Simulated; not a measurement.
# Nb: a trial structure relaxed

Aim: relax Nb from this start, iodine type (Cmce, No. 64), and see where it ends.

Method: DFT PBEsol, scalar-relativistic, plane waves, PAW.

### Step 1. The system as given

Symmetry: Cmce, No. 64, orthorhombic system. The conventional cell has a = 5.561 Å, b = 3.676 Å, c = 7.497 Å, α = 90.00°, β = 90.00°, γ = 90.00°. Nb (site symmetry m) has 1 Nb at 2.07 Å as nearest neighbours.

Structure file:

```
CELL_PARAMETERS angstrom
2.78063 -1.83778 0.00000
2.78063 1.83778 0.00000
0.00000 0.00000 7.49677
ATOMIC_POSITIONS crystal
Nb 0.85000 0.15000 0.11700
Nb 0.65000 0.35000 0.61700
Nb 0.15000 0.85000 0.88300
Nb 0.35000 0.65000 0.38300
```

(A quick probe on a coarse mesh, which set the mesh and smearing, is not shown.)

### Step 3. A loose first relaxation

input.yaml

```yaml
crystal:
  lattice:
    - [2.7806263518, -1.8377813035, 0.0]
    - [2.7806263518, 1.8377813035, 0.0]
    - [0.0, 0.0, 7.496767945]
  atoms:
    - { symbol: Nb, position: [0.85, 0.15, 0.117] }
    - { symbol: Nb, position: [0.65, 0.35, 0.617] }
    - { symbol: Nb, position: [0.15, 0.85, 0.883] }
    - { symbol: Nb, position: [0.35, 0.65, 0.383] }
basis:
  ecutwfc: 420
kpoints:
  mp_grid: { grid: [6, 6, 2] }
hamiltonian:
  xc: pbesol
scf:
  occupations: { method: gaussian, width: 0.1 }
  lower_state_search: "off"
output:
  forces: true
  stress: true
  eigenvalues: true
relax:
  adjacent_minimum: "off"
  f_tol: 0.04
  max_steps: 70
  cell: { stress_tol: 0.4 }
```

Further runs follow: the relaxation.

What does the calculation give?

As calculated:

```
           quantity                                                                      value
cell (conventional)  a = 3.271 Å, b = 3.271 Å, c = 3.271 Å, α = 90.00°, β = 90.00°, γ = 90.00°
        space group                                                            Im-3m (No. 229)
             volume                                                              17.50 Å³/atom
    gap on the mesh                                                               none (metal)
```

What this shows: The structure ended in another space group than at the start: Cmce to Im-3m.

Wall times: PBEsol single point (4 atoms), 1.5 s; PBEsol cell relaxation (2 runs), 11 to 79 s each. They ran on one thread (processor not recorded). This isn't a like-for-like benchmark. The program was a development build.
